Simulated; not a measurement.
# BI: candidate structures, part 4 of 4

Aim: relax 2 candidate structures of BI by the same steps and rank them by energy.

DFT PBE, scalar-relativistic, plane waves, PAW.

## Step 10: Full relaxation (candidate B)

File input.yaml:

```yaml
crystal:
  lattice:
    - [2.8047291719, -2.8258256181, 0.0]
    - [2.8047291719, 2.8258256181, 0.0]
    - [0.0, 0.0, 5.5241436657]
  atoms:
    - { symbol: B, position: [0.3056885991, 0.6943114009, 0.3111839004] }
    - { symbol: B, position: [0.6943114009, 0.3056885991, 0.8111839004] }
    - { symbol: I, position: [0.2676270843, 0.7323729157, 0.8588160996] }
    - { symbol: I, position: [0.7323729157, 0.2676270843, 0.3588160996] }
basis:
  ecutwfc: 420
kpoints:
  mp_grid: { grid: [10, 10, 6] }
hamiltonian:
  xc: pbe
scf:
  occupations: { method: gaussian, width: 0.02 }
output:
  forces: true
  stress: true
  eigenvalues: true
relax:
  adjacent_minimum: "off"
  f_tol: 0.01
  max_steps: 80
  cell: { stress_tol: 0.05 }
```

On the command line:

```
$ dft run input.yaml --threads 1 --pin off --max-ram 2560MiB --backend cpu --events-out ev --progress --plain --runs-dir out
```

Standard output:

```text
Warning: RAYON_NUM_THREADS=1 ignored (pool sized by the plan → 1); use --threads N
Engine: dft, x86_64-unknown-linux-gnu
Pseudopotentials: kind: paw
Pseudopotential: B, paw, valence charge 3, recommended cutoff 420 eV (normal), B.paw
Pseudopotential: I, paw, valence charge 17, recommended cutoff 420 eV (normal), I.paw
Functional definition: PBE
  parameter kappa = 0.804
  parameter beta = 0.06672455060314922
  exchange = pbe_x(kappa = kappa, mu = beta*pi^2/3)
  correlation = pbe_c(beta = beta)
Crystal: 4 atoms, lattice volume = 87.565 Å³
Basis set: ecut = 420 eV, 1715 PW (Γ), exchange–correlation on 54×54×80 points (8 copies of the dense FFT grid, shifted against one another)
Bands: 24, of which v1, the nominal top of the filled ones, is band 20 counted from 1 (19 counted from 0)
Symmetry: 4 space group operations
Space group: Cmc21 (ITA 36), of the structure as read, at distance tolerance 4.4e-5 Å
k-points: 124 of 600 (time reversal used)
Non-local potential: B, projectors of the file, l = 0: 2, l = 1: 2, l = 2: 1
Non-local potential: I, projectors of the file, l = 0: 2, l = 1: 2, l = 2: 2, l = 3: 2
PAW form: soft (Blöchl's): semilocal exchange-correlation on the pseudo side does not see the compensation charge
PAW one-centre angular grid: B, 110 points (default); XC on 64 Gauss nodes
PAW one-centre angular grid: I, 590 points (default); XC on 64 Gauss nodes
Initial density: superposition of atomic densities (neutral atoms: chi_scale 0, normalization atom), corrected by the library's trained network
Initial wavefunctions: pseudopotential atomic-orbital guess
Functional: x = pbe(κ = 0.804, μ = 0.2195149727645171), c = pbe(β = 0.06672455060314922)
SCF iter   1: F=—  HF=-15331.404273 eV  |F-HF|=—  |Δ(HF+E_count)|=         —  Δρ=2.90e-3  dr2=5.73e-3  ethr=1.77e-3  ⟨swp⟩=6.7  Hψ=14697  notcnv=0
preconditioner: auto → Resta (q_TF=auto, 2.394 Å⁻¹)  ε∞=5.5  [insulator: Δε(μ)=0.554 eV  Ē_g=8.368 eV  σ=0.020 eV  W_gap=1.00  n_scr=20 (ndim 8)  ℏωp=17.7 eV  f_vac=0.000  D(μ)=0.00/eV (n_scr^D=0)  ε∞_Penn≈5.5]
SCF iter   2: F=—  HF=-15331.403067 eV  |F-HF|=—  |Δ(HF+E_count)|=   1.21e-3  Δρ=1.52e-3  dr2=1.56e-3  ethr=1.43e-5  ⟨swp⟩=3.0  Hψ=7057  notcnv=0
SCF iter   3: F=—  HF=-15331.403187 eV  |F-HF|=—  |Δ(HF+E_count)|=   1.20e-4  Δρ=4.43e-4  dr2=1.75e-4  ethr=3.91e-6  ⟨swp⟩=3.0  Hψ=5754  notcnv=0
SCF iter   4: F=—  HF=-15331.403160 eV  |F-HF|=—  |Δ(HF+E_count)|=   2.69e-5  Δρ=1.31e-4  dr2=1.56e-5  ethr=4.38e-7  ⟨swp⟩=2.8  Hψ=5419  notcnv=0
SCF iter   5: F=—  HF=-15331.403160 eV  |F-HF|=—  |Δ(HF+E_count)|=   2.41e-8  Δρ=2.72e-5  dr2=8.13e-7  ethr=3.89e-8  ⟨swp⟩=2.0  Hψ=5456  notcnv=0
SCF iter   6: F=-15331.403160 eV  HF=-15331.403161 eV  |F-HF|=9.42e-9  |Δ(HF+E_count)|=   2.13e-7  Δρ=7.93e-6  dr2=7.32e-8  ethr=2.50e-10  ⟨swp⟩=6.4  Hψ=13044  notcnv=0
SCF 1 converged in 6 iterations: F = -15331.403160 eV  dr2 = 7.32e-8
relax step   1: F+E_penalty+E_count = -15331.40316049 eV  Δ(F+E_penalty+E_count) = +0.000e0 eV  max|allowed force component| = 9.495e-2 eV/Å  Δτ_max = 0.0000 Å  P = +0.181 GPa  Ω = 87.565 Å³  (6 SCF iters, dr2 threshold 1.00e-7 eV, accepted)
Crystal: 4 atoms, lattice volume = 87.519 Å³
Initial density: handed on by an earlier stage of this run
Initial wavefunctions: those handed on with the density
iter 1 solved again at ethr=6.77e-6 eV; its pass at ethr=3.10e-3 eV (dr2=2.71e-3 eV) is discarded
SCF iter   1: F=—  HF=-15331.407921 eV  |F-HF|=—  |Δ(HF+E_count)|=         —  Δρ=1.77e-3  dr2=2.70e-3  ethr=6.77e-6  ⟨swp⟩=2.0  Hψ=18897  notcnv=0
preconditioner: auto → Resta (q_TF=auto, 2.395 Å⁻¹)  ε∞=5.5  [insulator: Δε(μ)=0.528 eV  Ē_g=8.347 eV  σ=0.020 eV  W_gap=1.00  n_scr=20 (ndim 8)  ℏωp=17.8 eV  f_vac=0.000  D(μ)=0.00/eV (n_scr^D=0)  ε∞_Penn≈5.5]
SCF iter   2: F=—  HF=-15331.407437 eV  |F-HF|=—  |Δ(HF+E_count)|=   4.84e-4  Δρ=8.86e-4  dr2=5.40e-4  ethr=6.76e-6  ⟨swp⟩=2.0  Hψ=4029  notcnv=0
SCF iter   3: F=—  HF=-15331.407383 eV  |F-HF|=—  |Δ(HF+E_count)|=   5.37e-5  Δρ=2.30e-4  dr2=4.10e-5  ethr=1.35e-6  ⟨swp⟩=2.1  Hψ=3783  notcnv=0
SCF iter   4: F=—  HF=-15331.407367 eV  |F-HF|=—  |Δ(HF+E_count)|=   1.58e-5  Δρ=3.97e-5  dr2=1.11e-6  ethr=1.03e-7  ⟨swp⟩=2.2  Hψ=4014  notcnv=0
SCF iter   5: F=-15331.407368 eV  HF=-15331.407368 eV  |F-HF|=8.48e-8  |Δ(HF+E_count)|=   2.52e-7  Δρ=1.25e-5  dr2=1.06e-7  ethr=1.00e-9  ⟨swp⟩=6.9  Hψ=12954  notcnv=0
SCF 2 converged in 5 iterations: F = -15331.407368 eV  dr2 = 1.06e-7
relax step   2: F+E_penalty+E_count = -15331.40736767 eV  Δ(F+E_penalty+E_count) = -4.207e-3 eV  max|allowed force component| = 3.309e-2 eV/Å  Δτ_max = 0.0328 Å  P = -0.010 GPa  Ω = 87.519 Å³  energy of the carried Pulay correction = +1.397e-5 eV  (5 SCF iters, dr2 threshold 4.00e-7 eV, accepted)
Crystal: 4 atoms, lattice volume = 87.531 Å³
iter 1 solved again at ethr=7.34e-7 eV; its pass at ethr=3.10e-3 eV (dr2=2.94e-4 eV) is discarded
SCF iter   1: F=—  HF=-15331.409470 eV  |F-HF|=—  |Δ(HF+E_count)|=         —  Δρ=7.54e-4  dr2=3.05e-4  ethr=7.34e-7  ⟨swp⟩=3.0  Hψ=19266  notcnv=0
preconditioner: auto → Resta (q_TF=auto, 2.394 Å⁻¹)  ε∞=5.5  [insulator: Δε(μ)=0.549 eV  Ē_g=8.339 eV  σ=0.020 eV  W_gap=1.00  n_scr=20 (ndim 8)  ℏωp=17.7 eV  f_vac=0.000  D(μ)=0.00/eV (n_scr^D=0)  ε∞_Penn≈5.5]
SCF iter   2: F=—  HF=-15331.409422 eV  |F-HF|=—  |Δ(HF+E_count)|=   4.86e-5  Δρ=4.13e-4  dr2=9.45e-5  ethr=7.34e-7  ⟨swp⟩=1.0  Hψ=2977  notcnv=0
SCF iter   3: F=—  HF=-15331.409411 eV  |F-HF|=—  |Δ(HF+E_count)|=   1.08e-5  Δρ=3.57e-5  dr2=1.07e-6  ethr=2.36e-7  ⟨swp⟩=1.6  Hψ=3232  notcnv=0
SCF iter   4: F=-15331.409411 eV  HF=-15331.409411 eV  |F-HF|=1.77e-8  |Δ(HF+E_count)|=   1.94e-7  Δρ=1.09e-5  dr2=8.01e-8  ethr=1.00e-9  ⟨swp⟩=6.7  Hψ=13064  notcnv=0
SCF 3 converged in 4 iterations: F = -15331.409411 eV  dr2 = 8.01e-8
relax step   3: F+E_penalty+E_count = -15331.40941120 eV  Δ(F+E_penalty+E_count) = -2.044e-3 eV  max|allowed force component| = 1.931e-2 eV/Å  Δτ_max = 0.0101 Å  P = -0.030 GPa  Ω = 87.531 Å³  energy of the carried Pulay correction = +1.020e-5 eV  (4 SCF iters, dr2 threshold 4.00e-7 eV, accepted)
Crystal: 4 atoms, lattice volume = 87.541 Å³
iter 1 solved again at ethr=2.96e-6 eV; its pass at ethr=3.10e-3 eV (dr2=1.18e-3 eV) is discarded
SCF iter   1: F=—  HF=-15331.409886 eV  |F-HF|=—  |Δ(HF+E_count)|=         —  Δρ=1.30e-3  dr2=1.16e-3  ethr=2.96e-6  ⟨swp⟩=2.0  Hψ=18521  notcnv=0
preconditioner: auto → Resta (q_TF=auto, 2.394 Å⁻¹)  ε∞=5.5  [insulator: Δε(μ)=0.565 eV  Ē_g=8.338 eV  σ=0.020 eV  W_gap=1.00  n_scr=20 (ndim 8)  ℏωp=17.7 eV  f_vac=0.000  D(μ)=0.00/eV (n_scr^D=0)  ε∞_Penn≈5.5]
SCF iter   2: F=—  HF=-15331.409683 eV  |F-HF|=—  |Δ(HF+E_count)|=   2.04e-4  Δρ=6.64e-4  dr2=2.95e-4  ethr=2.89e-6  ⟨swp⟩=1.1  Hψ=2995  notcnv=0
SCF iter   3: F=—  HF=-15331.409625 eV  |F-HF|=—  |Δ(HF+E_count)|=   5.76e-5  Δρ=8.03e-5  dr2=4.73e-6  ethr=7.38e-7  ⟨swp⟩=2.0  Hψ=3734  notcnv=0
SCF iter   4: F=—  HF=-15331.409605 eV  |F-HF|=—  |Δ(HF+E_count)|=   2.03e-5  Δρ=2.31e-5  dr2=4.65e-7  ethr=1.18e-8  ⟨swp⟩=2.5  Hψ=4957  notcnv=0
SCF iter   5: F=-15331.409605 eV  HF=-15331.409605 eV  |F-HF|=7.93e-9  |Δ(HF+E_count)|=   1.23e-7  Δρ=4.72e-6  dr2=2.20e-8  ethr=4.10e-10  ⟨swp⟩=6.5  Hψ=12603  notcnv=0
SCF 4 converged in 5 iterations: F = -15331.409605 eV  dr2 = 2.20e-8
relax step   4: F+E_penalty+E_count = -15331.40960498 eV  Δ(F+E_penalty+E_count) = -1.938e-4 eV  max|allowed force component| = 3.352e-2 eV/Å  Δτ_max = 0.0135 Å  P = -0.080 GPa  Ω = 87.541 Å³  energy of the carried Pulay correction = +7.344e-6 eV  (5 SCF iters, dr2 threshold 1.64e-7 eV, accepted)
Crystal: 4 atoms, lattice volume = 87.304 Å³
iter 1 solved again at ethr=1.32e-6 eV; its pass at ethr=3.10e-3 eV (dr2=5.27e-4 eV) is discarded
SCF iter   1: F=—  HF=-15331.410414 eV  |F-HF|=—  |Δ(HF+E_count)|=         —  Δρ=7.27e-4  dr2=5.30e-4  ethr=1.32e-6  ⟨swp⟩=2.1  Hψ=17051  notcnv=0
preconditioner: auto → Resta (q_TF=auto, 2.395 Å⁻¹)  ε∞=5.5  [insulator: Δε(μ)=0.574 eV  Ē_g=8.353 eV  σ=0.020 eV  W_gap=1.00  n_scr=20 (ndim 8)  ℏωp=17.8 eV  f_vac=0.000  D(μ)=0.00/eV (n_scr^D=0)  ε∞_Penn≈5.5]
SCF iter   2: F=—  HF=-15331.410316 eV  |F-HF|=—  |Δ(HF+E_count)|=   9.77e-5  Δρ=4.07e-4  dr2=1.69e-4  ethr=1.32e-6  ⟨swp⟩=1.2  Hψ=3018  notcnv=0
SCF iter   3: F=—  HF=-15331.410280 eV  |F-HF|=—  |Δ(HF+E_count)|=   3.58e-5  Δρ=6.56e-5  dr2=2.77e-6  ethr=4.22e-7  ⟨swp⟩=2.0  Hψ=3865  notcnv=0
SCF iter   4: F=—  HF=-15331.410262 eV  |F-HF|=—  |Δ(HF+E_count)|=   1.82e-5  Δρ=1.19e-5  dr2=1.91e-7  ethr=6.92e-9  ⟨swp⟩=2.0  Hψ=4186  notcnv=0
SCF iter   5: F=-15331.410262 eV  HF=-15331.410262 eV  |F-HF|=6.21e-9  |Δ(HF+E_count)|=   9.09e-9  Δρ=3.81e-6  dr2=1.40e-8  ethr=1.76e-10  ⟨swp⟩=6.5  Hψ=12536  notcnv=0
SCF 5 converged in 5 iterations: F = -15331.410262 eV  dr2 = 1.40e-8
relax step   5: F+E_penalty+E_count = -15331.41026218 eV  Δ(F+E_penalty+E_count) = -6.572e-4 eV  max|allowed force component| = 4.869e-3 eV/Å  Δτ_max = 0.0134 Å  P = +0.005 GPa  Ω = 87.304 Å³  energy of the carried Pulay correction = +7.911e-5 eV  (5 SCF iters, dr2 threshold 7.02e-8 eV, accepted)
Initial wavefunctions: pseudopotential atomic-orbital guess (no wavefunctions were taken with the density)
iter 1 solved again at ethr=3.55e-7 eV; its pass at ethr=3.10e-3 eV (dr2=1.42e-4 eV) is discarded
SCF iter   1: F=—  HF=-15331.410198 eV  |F-HF|=—  |Δ(HF+E_count)|=         —  Δρ=5.61e-6  dr2=1.69e-8  ethr=3.55e-7  ⟨swp⟩=3.0  Hψ=22512  notcnv=0
eigensolver tolerance schedule: the retry pair's looser diagonalisation over-reported the residual by 8375.40 of it (diagonalisation noise at 23.33 of the residual, at the tolerance the schedule requests for it); recorded, not acted on — ethr = c·dr2/N_el stays at c = 1.0e-1
preconditioner: auto → Resta (q_TF=auto, 2.395 Å⁻¹)  ε∞=5.5  [insulator: Δε(μ)=0.573 eV  Ē_g=8.353 eV  σ=0.020 eV  W_gap=1.00  n_scr=20 (ndim 8)  ℏωp=17.8 eV  f_vac=0.000  D(μ)=0.00/eV (n_scr^D=0)  ε∞_Penn≈5.5]
SCF iter   2: F=—  HF=-15331.410180 eV  |F-HF|=—  |Δ(HF+E_count)|=   1.81e-5  Δρ=3.12e-6  dr2=6.01e-9  ethr=4.24e-11  ⟨swp⟩=2.7  Hψ=5624  notcnv=0
SCF iter   3: F=—  HF=-15331.410180 eV  |F-HF|=—  |Δ(HF+E_count)|=   8.90e-9  Δρ=8.60e-7  dr2=8.58e-10  ethr=1.50e-11  ⟨swp⟩=2.0  Hψ=4085  notcnv=0
SCF iter   4: F=—  HF=-15331.410180 eV  |F-HF|=—  |Δ(HF+E_count)|=  6.78e-10  Δρ=2.65e-7  dr2=4.29e-11  ethr=2.15e-12  ⟨swp⟩=2.0  Hψ=4087  notcnv=0
SCF iter   5: F=-15331.410180 eV  HF=-15331.410180 eV  |F-HF|=3.64e-12  |Δ(HF+E_count)|=  4.55e-11  Δρ=6.25e-8  dr2=2.94e-12  ethr=1.00e-12  ⟨swp⟩=5.6  Hψ=11760  notcnv=0
SCF 6 converged in 5 iterations: F = -15331.410180 eV  dr2 = 2.94e-12
relax step   6: F+E_penalty+E_count = -15331.41018026 eV  Δ(F+E_penalty+E_count) = +8.192e-5 eV  max|allowed force component| = 4.930e-3 eV/Å  Δτ_max = 0.0000 Å  P = +0.004 GPa  Ω = 87.304 Å³  stress off target by 4.35e-2 GPa  SCF on the basis re-selected at this cell (its energy is not comparable with the rows above)  (5 SCF iters)
basis re-selected at this cell: Δ(F+E_penalty+E_count) = +8.192e-5 eV, ΔP = -0.001 GPa vs the last step (what re-selecting the basis moved, of the pressure what is left beyond the Pulay correction that the steps carried, after the strain that the cell walked since its last selection, with what the two solves' SCF thresholds leave and, on support functions, any second-order correction that the steps lacked; it is no measure of the basis error at this ecutwfc). This SCF's stress stands 4.35e-2 GPa from its target on what of the cell is left free (relax.cell.stress_tol is 5.00e-2 GPa) and its largest allowed force component is 4.93e-3 eV/Å (relax.f_tol is 1.00e-2 eV/Å): within both
SCF converged after 5 iterations
Free energy (F): -15331.410180 eV
Harris-Foulkes:  -15331.410180 eV  (|F-HF|=3.64e-12)
Internal energy: -15331.410180 eV  (E = F + TS)
E sigma→0 (E₀):  -15331.410180 eV
Fermi energy:    9.214884 eV
--- Per-component energies (eV) ---
  E_band       = -697.968489
  E_kinetic    = 450.393538
  E_local      = -3648.686345  (includes V_loc(G=0)·N_el)
  E_nonlocal   = -151.878344
  E_hartree    = 1905.266081
  E_xc         = -314.067996
  E_vxc        = -325.236095  (∫ρ·V_xc dr)
  E_paw        = -9786.421323  (= ΣΔE_a)
  E_vpaw       = -833.093306  (= ΣTr[D̂ρ^β])
  E_aug_tail   = -0.000021  (compensation charges beyond the density's cutoff)
  E_ewald      = -3786.015771
  E_smearing   = -0.000000  (= −TS)
  E_closure    = 0.000000  (closes the sum)
  Σ components = -15331.410180   (vs F -15331.410180, Δ=0.00e0)
--- Forces (eV/Å), atoms counted from 1 ---
  atom   1  B     -0.00000000    -0.00243732     0.00154309
  atom   2  B      0.00000000     0.00243732     0.00154309
  atom   3  I     -0.00000000     0.00493028    -0.00154331
  atom   4  I      0.00000000    -0.00493028    -0.00154331
  max |Σ_I F_I| component: 4.50e-7 eV/Å
--- Stress (GPa, compression-positive) ---
       -0.013792       0.000000      -0.000000
        0.000000      -0.016688      -0.000000
       -0.000000      -0.000000       0.043497
  P = ⅓ Tr σ = 0.0043 GPa (0.043 kbar)
--- Band table (eV; the first three rows and the last of 124) ---
  k-point 0: bands = ["-37.6056", "-37.6032", "-37.6006", "-37.5995", "-37.5891", "-37.5869", "-37.5730", "-37.5722", "-37.5633", "-37.5623", "-6.4685", "-4.7882", "1.3875", "3.8862", "4.2650", "4.5422", "5.4232", "6.4218", "6.5613", "6.6130", "9.9797", "11.4521", "12.2695", "12.2790"]
  k-point 1: bands = ["-37.6054", "-37.6033", "-37.6005", "-37.5995", "-37.5889", "-37.5870", "-37.5730", "-37.5723", "-37.5632", "-37.5624", "-6.3823", "-4.9415", "1.5333", "3.8218", "4.5671", "4.6444", "4.8221", "6.2688", "6.4116", "7.4476", "10.1068", "11.4252", "11.6211", "12.0606"]
  k-point 2: bands = ["-37.6050", "-37.6038", "-37.6003", "-37.5998", "-37.5885", "-37.5874", "-37.5729", "-37.5724", "-37.5630", "-37.5625", "-6.1335", "-5.3170", "1.9340", "3.2760", "4.6593", "4.9406", "5.1380", "5.9344", "6.2054", "8.2844", "10.3906", "10.4522", "11.5425", "12.0199"]
  k-point 123: bands = ["-37.6045", "-37.6045", "-37.5995", "-37.5995", "-37.5881", "-37.5881", "-37.5705", "-37.5705", "-37.5634", "-37.5634", "-4.8914", "-4.8914", "1.4909", "1.4909", "3.2581", "3.2581", "3.6356", "3.6356", "7.9759", "7.9759", "10.3248", "10.3248", "13.1847", "13.1847"]
--- Relaxed structure (5 steps of the walk, 5 accepted, 1 SCFs on fresh bases) ---
  F+E_penalty+E_count = -15331.41018026 eV   max|allowed force component| = 4.930e-3 eV/Å   (the final SCF, on the basis selected at the relaxed cell)
  cell:  # Å, volume = 87.3036 Å³
    - [2.8069156551698162, -2.818428468488011, 5.908801912121651e-19]
    - [2.8069156551698162, 2.818428468488011, -5.908801912121358e-19]
    - [2.875033744398295e-32, -1.1550985469750563e-18, 5.517795783450355]
  atoms:
    - { symbol: B, position: [0.2964773613114019, 0.7035226386885981, 0.3073339904343971] }
    - { symbol: B, position: [0.7035226386885981, 0.2964773613114019, 0.8073339904343971] }
    - { symbol: I, position: [0.2656521194867018, 0.7343478805132981, 0.8626660095656032] }
    - { symbol: I, position: [0.7343478805132981, 0.2656521194867018, 0.3626660095656031] }
```

It took 1.7 min on 1 thread of Intel Xeon at 2.60GHz (Ice Lake), shared host; peak memory 0.54 GiB.

Relaxation path:

```csv
step,energy from step 1 (eV/cell),largest force component (eV/Å),pressure (GPa),volume (Å³)
1,0.0000,0.0950,0.18,87.57
2,-0.0042,0.0331,-0.01,87.52
3,-0.0063,0.0193,-0.03,87.53
4,-0.0064,0.0335,-0.08,87.54
5,-0.0071,0.0049,0.00,87.30
6,-0.0070,0.0049,0.00,87.30
```

Step 1 is the start. Step 6 repeats the geometry before it on a plane-wave basis chosen anew for that cell, so its energy need not be comparable with the rows above.

Lengths and angles in the start's conventional setting:

|  | before | after | change |
| --- | --- | --- | --- |
| a (Å) | 5.609 | 5.614 | +0.1 % |
| b (Å) | 5.652 | 5.637 | -0.3 % |
| c (Å) | 5.524 | 5.518 | -0.1 % |
| volume (Å³/atom) | 21.89 | 21.83 | -0.3 % |
| shortest distance (Å) | 2.426 | 2.460 | +1.4 % |
| space group (0.01 Å) | Cmc2_1 | Cmc2_1 | same |

Forces and stress were held to the start's 4 operations: a distortion of lower symmetry was not tested.

## Step 11: Results

What follows sums up all 4 parts.

Formation energies count from the elements, computed with the same settings in runs not shown here.

Rows marked E are candidates relaxed earlier by the same steps.

| candidate | start | space group at the end | atoms | volume (Å³/atom) | energy above the lowest (meV/atom) | gap on the mesh (eV) | formation energy (eV/atom) |
| --- | --- | --- | --- | --- | --- | --- | --- |
| B | HCl type (Cmc2_1, No. 36) | Cmc2_1 | 4 | 21.83 | 0.0 | 0.57 | +1.559 |
| A | CoSn type (P6/mmm, No. 191) | P6/mmm | 6 | 22.30 | 173.1 | 0.00 | +1.732 |
| E1 | litharge type (P4/nmm, No. 129) | P4/nmm | 4 | 31.07 | 207.9 | 0.01 | +1.767 |

What this shows: The lowest is B, in Cmc2_1; A follows 173 meV/atom higher. Other structures, not tried here, may lie lower. The lowest formation energy here, +1.56 eV/atom, is positive, so the elements lie lower than the structures tried; another structure of the compound can lie lower. These runs have no spin-orbit coupling; with I it would split and shift bands. The final runs have no spin polarisation, so no magnetic state was tried and one may lie lower. Where forces pass 15 eV/Å atoms stand far too close, the PAW spheres overlap strongly and those numbers are rough.

The gaps are Kohn-Sham values of a semilocal functional, not quasiparticle or optical gaps. Such gaps usually fall short of the measured ones; spin-orbit coupling, left out here, narrows gaps with I, so the two errors partly cancel.
